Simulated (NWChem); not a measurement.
System: cyclopentadiene (C$_{5}$H$_{6}$); SMILES C1=CCC=C1

```xyz
11

C      0.7341     0.0000    -0.9999
C      1.1839     0.0000     0.2869
C      0.0000     0.0000     1.2137
C     -1.1839     0.0000     0.2869
C     -0.7341     0.0000    -0.9999
H      1.3590     0.0000    -1.9045
H      2.2307     0.0000     0.6192
H      0.0000     0.8851     1.8919
H      0.0000    -0.8851     1.8919
H     -2.2307     0.0000     0.6192
H     -1.3590     0.0000    -1.9045
```
Atoms are numbered in this order, from 1.

Computed with NWChem. Coordinates come from a PBE-D3(BJ)/def2-SVP optimisation. Level: PBE0/def2-SVP with SMD (1 M gas to 1 M solution), gas-phase geometry.

| solvent | dielectric constant | solvation free energy (kcal/mol) | cavity-dispersion-structure term (kcal/mol) | dipole in solution (D) |
|---|---|---|---|---|
| water | 78.4 | -0.9 | 2.5 | 0.90 |
| ethyl acetate | 5.99 | -4.7 | -2.0 | 0.82 |
| dichloromethane | 8.93 | -5.7 | -2.7 | 0.85 |
| diethyl ether | 4.24 | -5.0 | -2.4 | 0.79 |
| dimethyl sulfoxide | 46.8 | -3.4 | 0.0 | 0.90 |
| tetrahydrofuran | 7.43 | -4.7 | -1.7 | 0.84 |
| cyclohexanone | 15.6 | -4.4 | [?] | 0.87 |

Some entries are withheld; supply them.


- cyclohexanone, cavity-dispersion-structure term (kcal/mol): -1.3
